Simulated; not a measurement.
**FeSb2: a trial structure relaxed**

Aim: relax FeSb2 from this start, cubic Laves (C15) type (Fd-3m, No. 227), and see where it ends.

Program: an electronic-structure code. Level of theory: DFT PBE, scalar-relativistic, plane waves, PAW. These are calculated values, not measurements.

## Step 1: Starting point

It takes space group Fd-3m (No. 227, cubic). The conventional cell has a = 7.857 Å, b = 7.857 Å, c = 7.857 Å, α = 90.00°, β = 90.00°, γ = 90.00°. Fe (site symmetry -43m) has 12 Sb at 3.26 Å and 4 Fe at 3.40 Å as nearest neighbours. Sb (site symmetry -3m) has 6 Sb at 2.78 Å as nearest neighbours.

Coordinates:

```
Fe Sb
1.0
     0.00000    3.92828    3.92828
     3.92828    0.00000    3.92828
     3.92828    3.92828    0.00000
Fe Sb
2 4
Cartesian
  0.0000 0.0000 0.0000
  1.9641 1.9641 1.9641
  4.9104 4.9104 4.9104
  4.9104 2.9462 2.9462
  2.9462 2.9462 4.9104
  2.9462 4.9104 2.9462
```

## Step 2: Quick check of gap, pressure and forces

Input file input.yaml:

```yaml
crystal:
  lattice:
    - [0.0, 3.928281402, 3.928281402]
    - [3.928281402, 0.0, 3.928281402]
    - [3.928281402, 3.928281402, 0.0]
  atoms:
    - { symbol: Fe, position: [0.0, 0.0, 0.0], spin: 4.0 }
    - { symbol: Fe, position: [0.25, 0.25, 0.25], spin: 4.0 }
    - { symbol: Sb, position: [0.625, 0.625, 0.625] }
    - { symbol: Sb, position: [0.125, 0.625, 0.625] }
    - { symbol: Sb, position: [0.625, 0.625, 0.125] }
    - { symbol: Sb, position: [0.625, 0.125, 0.625] }
basis:
  ecutwfc: 420
kpoints:
  mp_grid: { grid: [4, 4, 4] }
hamiltonian:
  xc: pbe
scf:
  occupations: { method: gaussian, width: 0.1 }
  lower_state_search: "off"
output:
  forces: true
  stress: true
  eigenvalues: true
  populations: true
magnetization:
  spin_polarized: true
```

On the command line:

```console
> dft run input.yaml --threads 1 --pin off --max-ram 2560MiB --backend cpu --events-out ev --progress --plain --runs-dir out
```

Log, cut to the lines that bear on the results:

```text
[...]
SCF converged after 14 iterations
Magnetization: 6.3034 μB (49.1517 up, 42.8483 down)
Absolute magnetization: 6.6993 μB (∫|ρ↑−ρ↓|, with the PAW one-centre terms)
Spin contamination: 0.3771 ħ² per cell (⟨S²⟩ above its minimum at these occupations)
Per-site moments (μB) at R_I (Å): [(3.099494924256542, 1.343578034015793), (3.0994949242565415, 1.343578034015793), (0.046211010684514116, 1.1458071973273192), (0.046211010684513866, 1.1458071973273192), (0.04621101068451379, 1.1458071973273192), (0.046211010684514074, 1.1458071973273192)]
Free energy (F): -34889.813165 eV
[...]
E sigma→0 (E₀):  -34889.800613 eV
Entropy (-TS):   -0.025104 eV (-4.184 meV/atom)
Fermi energy:    14.545487 eV
[...]
--- Forces (eV/Å), atoms counted from 1 ---
  atom   1  Fe     0.00000000    -0.00000000    -0.00000000
  atom   2  Fe     0.00000000     0.00000000    -0.00000000
  atom   3  Sb     0.00000000    -0.00000000    -0.00000000
  atom   4  Sb     0.00000000    -0.00000000     0.00000000
  atom   5  Sb     0.00000000     0.00000000     0.00000000
  atom   6  Sb     0.00000000     0.00000000     0.00000000
[...]
--- Stress (GPa, compression-positive) ---
       26.188807       0.000000       0.000000
        0.000000      26.188807       0.000000
        0.000000      -0.000000      26.188807
  P = ⅓ Tr σ = 26.1888 GPa (261.888 kbar)
--- Band table (eV; the first three rows and the last of 16) ---
[...]
--- Löwdin populations: 6 sites ---
  site symbol       q [e]    m [muB]
     0     Fe     15.5381     3.0637
     1     Fe     15.5381     3.0637
     2     Sb     15.0272     0.0816
     3     Sb     15.0272     0.0816
     4     Sb     15.0272     0.0816
     5     Sb     15.0272     0.0816
  spilling = 0.008857 (of n_electrons = 92.000000)
```

Run time: 6 s. Hardware: 1 thread of Intel Xeon 6975P-C (Granite Rapids), shared host; peak memory 0.5 GiB.

Site by site:

```csv
atom,moment in the atom's sphere (μB),Löwdin electrons
Fe1,3.10,15.54
Fe2,3.10,15.54
Sb3,0.05,15.03
Sb4,0.05,15.03
Sb5,0.05,15.03
Sb6,0.05,15.03
```

The Löwdin counts miss 0.81 of the 92 electrons, which the atomic orbitals do not span, so they are no charges.

The probe gives pressure 26.2 GPa, largest force 0.00 eV/Å, gap on this mesh none (metal). Stress or forces are large, so a loose relaxation on a coarse mesh comes first.

## Step 3: Rough relaxation on the coarse mesh

input.yaml, as its differences from that of step 2:

```diff
@@ -6,4 +6,4 @@
   atoms:
-    - { symbol: Fe, position: [0.0, 0.0, 0.0], spin: 4.0 }
-    - { symbol: Fe, position: [0.25, 0.25, 0.25], spin: 4.0 }
+    - { symbol: Fe, position: [0.0, 0.0, 0.0], spin: 3.41 }
+    - { symbol: Fe, position: [0.25, 0.25, 0.25], spin: 3.41 }
     - { symbol: Sb, position: [0.625, 0.625, 0.625] }
@@ -28 +28,6 @@
   spin_polarized: true
+relax:
+  adjacent_minimum: "off"
+  f_tol: 0.04
+  max_steps: 70
+  cell: { stress_tol: 0.4 }
```

On the command line:

```console
> dft run input.yaml --threads 1 --pin off --max-ram 2560MiB --backend cpu --events-out ev --progress --plain --runs-dir out
```

Log:

```text
Warning: RAYON_NUM_THREADS=1 ignored (pool sized by the plan → 1); use --threads N
Engine: dft, x86_64-unknown-linux-gnu
Pseudopotentials: kind: paw
Pseudopotential: Fe, paw, valence charge 16, recommended cutoff 420 eV (normal), Fe.paw
Pseudopotential: Sb, paw, valence charge 15, recommended cutoff 420 eV (normal), Sb.paw
Functional definition: PBE
  parameter kappa = 0.804
  parameter beta = 0.06672455060314922
  exchange = pbe_x(kappa = kappa, mu = beta*pi^2/3)
  correlation = pbe_c(beta = beta)
Crystal: 6 atoms, lattice volume = 121.238 Å³
Basis set: ecut = 420 eV, 2421 PW (Γ), exchange–correlation on 80×80×80 points (8 copies of the dense FFT grid, shifted against one another)
Bands: 60, of which v1, the nominal top of the filled ones, is band 46 counted from 1 (45 counted from 0)
Symmetry: 48 space group operations
Space group: Fd-3m (ITA 227), of the structure as read, at distance tolerance 4.9e-5 Å
Magnetic group: BNS 227.128 (UNI 1630), of the structure as read, at distance tolerance 4.9e-5 Å
k-points: 8 of 64
Non-local potential: Fe, projectors of the file, l = 0: 3, l = 1: 2, l = 2: 3, l = 3: 1
Non-local potential: Sb, projectors of the file, l = 0: 2, l = 1: 2, l = 2: 2, l = 3: 2
PAW form: soft (Blöchl's): semilocal exchange-correlation on the pseudo side does not see the compensation charge
PAW one-centre angular grid: Fe, 590 points (default); XC on 64 Gauss nodes
PAW one-centre angular grid: Sb, 590 points (default); XC on 64 Gauss nodes
Initial density: superposition of atomic densities (chi_scale 0.1, normalization cell)
Starting moments: Σ|m| = 6.82 μB on 2 of 6 sites
Initial wavefunctions: pseudopotential atomic-orbital guess
Functional: x = pbe(κ = 0.804, μ = 0.2195149727645171), c = pbe(β = 0.06672455060314922)
SCF iter   1: F=—  HF=-34891.841931 eV  |F-HF|=—  |Δ(HF+E_count)|=         —  Δρ=1.56e-1 (↑2.48e-2 ↓1.56e-1)  dr2=4.61e1  dr2_m=5.69e0  M=2.756 μB ∫|m|=3.996 μB  β_m=0.30  ethr=3.10e-3  ⟨swp⟩=8.1  Hψ=3946  notcnv=0  defer=7
preconditioner: auto → Kerker (q_TF=auto, 2.606 Å⁻¹)  [metal: Δε(μ)=0.016 eV  Ē_g=20.589 eV  σ=0.100 eV  W_gap=0.09  n_scr=26 (ndim 8)  ℏωp=29.4 eV  f_vac=0.000  D(μ)=9.64/eV (n_scr^D=112)]
spin=Collinear: Kerker preconditioning applied to the charge; magnetization (m = ρ↑ − ρ↓) channel mixes plain (no charge-response kernel on spin).
SCF iter   2: F=—  HF=-34892.848963 eV  |F-HF|=—  |Δ(HF+E_count)|=    1.01e0  Δρ=1.06e-1 (↑5.52e-2 ↓1.06e-1)  dr2=2.88e1  dr2_m=8.78e-1  M=8.504 μB ∫|m|=8.527 μB  β_m=0.30  ethr=3.10e-3  ⟨swp⟩=3.2  Hψ=2126  notcnv=0  defer=81
SCF iter   3: F=—  HF=-34889.950780 eV  |F-HF|=—  |Δ(HF+E_count)|=    2.90e0  Δρ=3.06e-2 (↑2.18e-2 ↓3.06e-2)  dr2=3.08e0  dr2_m=4.02e-2  M=7.238 μB ∫|m|=7.431 μB  β_m=0.30  ethr=3.10e-3  ⟨swp⟩=2.8  Hψ=1982  notcnv=0  defer=80
SCF iter   4: F=—  HF=-34889.773877 eV  |F-HF|=—  |Δ(HF+E_count)|=   1.77e-1  Δρ=2.24e-2 (↑9.55e-3 ↓2.24e-2)  dr2=3.58e-1  dr2_m=2.61e-1  M=6.170 μB ∫|m|=6.540 μB  β_m=0.30  ethr=3.10e-3  ⟨swp⟩=2.0  Hψ=1334  notcnv=0  defer=83
Mixer restart at iter 4: flushing history
spin-set hold released at iteration 4 (the charge has settled, or the pull on large starting moments outlasts its swing): the magnetisation degrees of freedom join the quasi-Newton model from the next iteration; the mixer history was flushed
SCF iter   5: F=—  HF=-34889.786684 eV  |F-HF|=—  |Δ(HF+E_count)|=   1.28e-2  Δρ=1.05e-2 (↑1.05e-2 ↓5.31e-3)  dr2=1.70e-1  dr2_m=2.71e-2  M=6.508 μB ∫|m|=6.852 μB  β_m=0.31  ethr=3.90e-4  ⟨swp⟩=2.0  Hψ=1164  notcnv=0  defer=84
SCF iter   6: F=—  HF=-34889.793774 eV  |F-HF|=—  |Δ(HF+E_count)|=   7.09e-3  Δρ=1.11e-2 (↑6.05e-3 ↓1.11e-2)  dr2=7.36e-2  dr2_m=7.42e-2  M=6.246 μB ∫|m|=6.633 μB  β_m=0.24  ethr=1.85e-4  ⟨swp⟩=2.1  Hψ=1296  notcnv=0  defer=81
SCF iter   7: F=—  HF=-34889.806029 eV  |F-HF|=—  |Δ(HF+E_count)|=   1.23e-2  Δρ=3.48e-3 (↑3.48e-3 ↓2.95e-3)  dr2=7.65e-3  dr2_m=8.59e-3  M=6.307 μB ∫|m|=6.705 μB  β_m=0.72  ethr=8.00e-5  ⟨swp⟩=2.0  Hψ=1086  notcnv=0  defer=81
SCF iter   8: F=—  HF=-34889.811428 eV  |F-HF|=—  |Δ(HF+E_count)|=   5.40e-3  Δρ=1.12e-3 (↑2.87e-4 ↓1.12e-3)  dr2=5.81e-4  dr2_m=4.35e-4  M=6.289 μB ∫|m|=6.698 μB  β_m=0.86  ethr=8.32e-6  ⟨swp⟩=2.4  Hψ=1444  notcnv=0  defer=81
SCF iter   9: F=—  HF=-34889.812825 eV  |F-HF|=—  |Δ(HF+E_count)|=   1.40e-3  Δρ=1.04e-3 (↑2.71e-4 ↓1.04e-3)  dr2=2.19e-3  dr2_m=2.01e-4  M=6.319 μB ∫|m|=6.716 μB  β_m=0.86  ethr=6.32e-7  ⟨swp⟩=2.0  Hψ=1638  notcnv=0  defer=81
SCF iter  10: F=—  HF=-34889.813067 eV  |F-HF|=—  |Δ(HF+E_count)|=   2.42e-4  Δρ=3.26e-4 (↑9.54e-5 ↓3.26e-4)  dr2=1.23e-4  dr2_m=1.87e-5  M=6.299 μB ∫|m|=6.696 μB  β_m=0.93  ethr=6.32e-7  ⟨swp⟩=2.1  Hψ=1606  notcnv=0  defer=81
SCF iter  11: F=—  HF=-34889.813150 eV  |F-HF|=—  |Δ(HF+E_count)|=   8.26e-5  Δρ=1.29e-4 (↑3.39e-5 ↓1.29e-4)  dr2=1.74e-5  dr2_m=5.58e-6  M=6.303 μB ∫|m|=6.697 μB  β_m=0.96  ethr=1.34e-7  ⟨swp⟩=2.0  Hψ=1691  notcnv=0  defer=81
SCF iter  12: F=—  HF=-34889.813165 eV  |F-HF|=—  |Δ(HF+E_count)|=   1.49e-5  Δρ=4.87e-5 (↑1.18e-5 ↓4.87e-5)  dr2=4.20e-6  dr2_m=5.03e-7  M=6.304 μB ∫|m|=6.699 μB  β_m=0.98  ethr=1.89e-8  ⟨swp⟩=2.0  Hψ=1633  notcnv=0  defer=81
SCF iter  13: F=—  HF=-34889.813165 eV  |F-HF|=—  |Δ(HF+E_count)|=   1.41e-7  Δρ=1.17e-5 (↑2.70e-6 ↓1.17e-5)  dr2=1.31e-7  dr2_m=3.38e-8  M=6.303 μB ∫|m|=6.698 μB  β_m=0.92  ethr=4.57e-9  ⟨swp⟩=1.7  Hψ=922  notcnv=0  defer=81
SCF iter  14: F=-34889.813165 eV  HF=-34889.813165 eV  |F-HF|=4.02e-8  |Δ(HF+E_count)|=   1.14e-7  Δρ=4.11e-6 (↑1.74e-6 ↓4.11e-6)  dr2=4.45e-8  dr2_m=1.80e-9  M=6.303 μB ∫|m|=6.698 μB  ethr=1.09e-10  ⟨swp⟩=10.6  Hψ=4020  notcnv=0
SCF 1 converged in 14 iterations: F = -34889.813165 eV  dr2 = 4.45e-8
relax step   1: F+E_penalty+E_count = -34889.81316493 eV  Δ(F+E_penalty+E_count) = +0.000e0 eV  max|allowed force component| = 6.939e-18 eV/Å  Δτ_max = 0.0000 Å  P = +26.189 GPa  Ω = 121.238 Å³  (14 SCF iters, dr2 threshold 1.00e-7 eV, accepted)
[... from here on, the SCF cycles and remarks between the steps are left out ...]
relax step   2: F+E_penalty+E_count = -34891.74884463 eV  Δ(F+E_penalty+E_count) = -1.936e0 eV  max|allowed force component| = 2.544e-17 eV/Å  Δτ_max = 0.0000 Å  P = +9.132 GPa  Ω = 139.847 Å³  energy of the carried Pulay correction = -6.965e-3 eV  (12 SCF iters, dr2 threshold 6.00e-7 eV, accepted)
relax step   3: F+E_penalty+E_count = -34892.17510801 eV  Δ(F+E_penalty+E_count) = -4.263e-1 eV  max|allowed force component| = 2.718e-17 eV/Å  Δτ_max = 0.0000 Å  P = +2.312 GPa  Ω = 152.335 Å³  energy of the carried Pulay correction = -1.111e-2 eV  (12 SCF iters, dr2 threshold 6.00e-7 eV, accepted)
relax step   4: F+E_penalty+E_count = -34892.21097181 eV  Δ(F+E_penalty+E_count) = -3.586e-2 eV  max|allowed force component| = 1.658e-17 eV/Å  Δτ_max = 0.0000 Å  P = +0.243 GPa  Ω = 157.087 Å³  energy of the carried Pulay correction = -1.259e-2 eV  (9 SCF iters, dr2 threshold 6.00e-7 eV, accepted)
relax step   5: F+E_penalty+E_count = -34892.25505757 eV  Δ(F+E_penalty+E_count) = -4.409e-2 eV  max|allowed force component| = 2.043e-17 eV/Å  Δτ_max = 0.0000 Å  P = +0.894 GPa  Ω = 157.087 Å³  stress off target by 8.94e-1 GPa  SCF on the basis re-selected at this cell (its energy is not comparable with the rows above)  (9 SCF iters)
relax step   6: F+E_penalty+E_count = -34892.26153924 eV  Δ(F+E_penalty+E_count) = -6.482e-3 eV  max|allowed force component| = 1.793e-17 eV/Å  Δτ_max = 0.0000 Å  P = +0.175 GPa  Ω = 159.219 Å³  energy of the carried Pulay correction = -5.672e-4 eV  (7 SCF iters, dr2 threshold 6.00e-7 eV, accepted)
relax step   7: F+E_penalty+E_count = -34892.26207468 eV  Δ(F+E_penalty+E_count) = -5.354e-4 eV  max|allowed force component| = 1.985e-17 eV/Å  Δτ_max = 0.0000 Å  P = +0.166 GPa  Ω = 159.219 Å³  stress off target by 1.66e-1 GPa  SCF on the basis re-selected at this cell (its energy is not comparable with the rows above)  (6 SCF iters)
basis re-selected at this cell: Δ(F+E_penalty+E_count) = -5.354e-4 eV, ΔP = -0.008 GPa vs the last step (what re-selecting the basis moved, of the pressure what is left beyond the Pulay correction that the steps carried, after the strain that the cell walked since its last selection, with what the two solves' SCF thresholds leave and, on support functions, any second-order correction that the steps lacked; it is no measure of the basis error at this ecutwfc). This SCF's stress stands 1.66e-1 GPa from its target on what of the cell is left free (relax.cell.stress_tol is 4.00e-1 GPa) and its largest allowed force component is 1.99e-17 eV/Å (relax.f_tol is 4.00e-2 eV/Å): within both
SCF converged after 6 iterations
Magnetization: 7.0775 μB (49.5387 up, 42.4613 down)
Absolute magnetization: 7.2931 μB (∫|ρ↑−ρ↓|, with the PAW one-centre terms)
Spin contamination: 0.2821 ħ² per cell (⟨S²⟩ above its minimum at these occupations)
Per-site moments (μB) at R_I (Å): [(3.379438309520692, 1.471346294994478), (3.3794383095206917, 1.4713462949944778), (0.07153362908487992, 1.254768336399984), (0.07153362908488027, 1.254768336399984), (0.07153362908487969, 1.254768336399984), (0.07153362908488028, 1.254768336399984)]
Free energy (F): -34892.262075 eV
Harris-Foulkes:  -34892.262075 eV  (|F-HF|=7.28e-12)
Internal energy: -34892.212963 eV  (E = F + TS)
E sigma→0 (E₀):  -34892.237519 eV
Entropy (-TS):   -0.049112 eV (-8.185 meV/atom)
Fermi energy:    10.033327 eV
--- Per-component energies (eV) ---
  E_band       = -1369.434625
  E_kinetic    = 1509.196457
  E_local      = -11940.855886  (includes V_loc(G=0)·N_el)
  E_nonlocal   = 1912.293161
  E_hartree    = 5209.452061
  E_xc         = -778.921039
  E_vxc        = -673.975199  (∫ρ·V_xc dr)
  E_paw        = -21046.529419  (= ΣΔE_a)
  E_vpaw       = -2594.998187  (= ΣTr[D̂ρ^β])
  E_aug_tail   = 0.001610  (compensation charges beyond the density's cutoff)
  E_ewald      = -9756.849907
  E_smearing   = -0.049112  (= −TS)
  E_closure    = -0.000000  (closes the sum)
  Σ components = -34892.262075   (vs F -34892.262075, Δ=0.00e0)
--- Forces (eV/Å), atoms counted from 1 ---
  atom   1  Fe    -0.00000000    -0.00000000    -0.00000000
  atom   2  Fe     0.00000000     0.00000000     0.00000000
  atom   3  Sb     0.00000000     0.00000000     0.00000000
  atom   4  Sb     0.00000000    -0.00000000     0.00000000
  atom   5  Sb     0.00000000     0.00000000     0.00000000
  atom   6  Sb     0.00000000     0.00000000     0.00000000
  max |Σ_I F_I| component: 6.94e-18 eV/Å
--- Stress (GPa, compression-positive) ---
        0.166473       0.000000       0.000000
        0.000000       0.166473       0.000000
        0.000000       0.000000       0.166473
  P = ⅓ Tr σ = 0.1665 GPa (1.665 kbar)
--- Band table (eV; the first three rows and the last of 16) ---
  k-point 0 ↑: bands = ["-79.1666", "-79.1666", "-45.2371", "-45.2371", "-45.2371", "-45.2362", "-45.2362", "-45.2362", "-19.0989", "-19.0411", "-19.0411", "-19.0411", "-19.0405", "-19.0405", "-18.9270", "-18.9270", "-18.9270", "-18.8823", "-18.8823", "-18.8823", "-18.8761", "-18.8761", "-18.8702", "-18.8702", "-18.8702", "-18.8071", "-18.8071", "-18.8071", "-2.5138", "2.4284", "2.4284", "2.4284", "3.4114", "5.6765", "5.6765", "5.6765", "6.2335", "6.2335", "6.9916", "6.9916", "7.1883", "7.1883", "7.1883", "7.6635", "7.6635", "7.6635", "7.8753", "8.5890", "8.5890", "11.1201", "11.4035", "11.4035", "11.4035", "14.2147", "14.2147", "14.2147", "14.7126", "14.7126", "14.7126", "18.0272"]
[... 3 lines left out ...]
--- Relaxed structure (5 steps of the walk, 5 accepted, 2 SCFs on fresh bases) ---
  F+E_penalty+E_count = -34892.26207468 eV   max|allowed force component| = 1.985e-17 eV/Å   (the final SCF, on the basis selected at the relaxed cell)
  cell:  # Å, volume = 159.2186 Å³
    - [2.4839938660366006e-34, 4.301843391450142, 4.301843391450142]
    - [4.301843391450142, 5.620832273787949e-34, 4.301843391450142]
    - [4.301843391450142, 4.301843391450142, 1.4601425481766426e-33]
  atoms:
    - { symbol: Fe, position: [2.57682208150591e-34, -4.396114402112245e-34, -3.141120027054156e-34] }
    - { symbol: Fe, position: [0.25, 0.25, 0.25] }
    - { symbol: Sb, position: [0.625, 0.625, 0.625] }
    - { symbol: Sb, position: [0.12499999999999989, 0.625, 0.625] }
    - { symbol: Sb, position: [0.625, 0.625, 0.12499999999999989] }
    - { symbol: Sb, position: [0.625, 0.12499999999999989, 0.625] }
--- Löwdin populations: 6 sites ---
  site symbol       q [e]    m [muB]
     0     Fe     15.4203     3.3547
     1     Fe     15.4203     3.3547
     2     Sb     15.1411     0.1150
     3     Sb     15.1411     0.1150
     4     Sb     15.1411     0.1150
     5     Sb     15.1411     0.1150
  spilling = 0.006465 (of n_electrons = 92.000000)
```

It took 38 s on 1 thread of Intel Xeon 6975P-C (Granite Rapids), shared host; peak memory 0.58 GiB.

The steps of the relaxation:

| step | E - E(step 1) (eV/cell) | largest force component (eV/Å) | pressure (GPa) | volume (Å³) |
| --- | --- | --- | --- | --- |
| 1 | 0.0000 | 0.0000 | 26.19 | 121.24 |
| 2 | -1.9357 | 0.0000 | 9.13 | 139.85 |
| 3 | -2.3619 | 0.0000 | 2.31 | 152.34 |
| 4 | -2.3978 | 0.0000 | 0.24 | 157.09 |
| 5 | -2.4419 | 0.0000 | 0.89 | 157.09 |
| 6 | -2.4484 | 0.0000 | 0.17 | 159.22 |
| 7 | -2.4489 | 0.0000 | 0.17 | 159.22 |

Step 1 is the start. Steps 5, 7 each repeat the geometry before them on a plane-wave basis chosen anew, so the energy can jump there without any move.

Lengths and angles in the start's conventional setting:

|  | before | after | change |
| --- | --- | --- | --- |
| a (Å) | 7.857 | 8.604 | +9.5 % |
| b (Å) | 7.857 | 8.604 | +9.5 % |
| c (Å) | 7.857 | 8.604 | +9.5 % |
| volume (Å³/atom) | 20.21 | 26.54 | +31.3 % |
| shortest distance (Å) | 2.778 | 3.042 | +9.5 % |
| space group (0.01 Å) | Fd-3m | Fd-3m | same |

The run keeps the 48 symmetry operations of the start, so it could not have lowered the symmetry.

Site by site:

| atom | moment in the atom's sphere (μB) | Löwdin electrons |
| --- | --- | --- |
| Fe1 | 3.38 | 15.42 |
| Fe2 | 3.38 | 15.42 |
| Sb3 | 0.07 | 15.14 |
| Sb4 | 0.07 | 15.14 |
| Sb5 | 0.07 | 15.14 |
| Sb6 | 0.07 | 15.14 |

The Löwdin counts miss 0.59 of the 92 electrons, which the atomic orbitals do not span, so they are no charges.

(Part 1 of 2 ends here.)
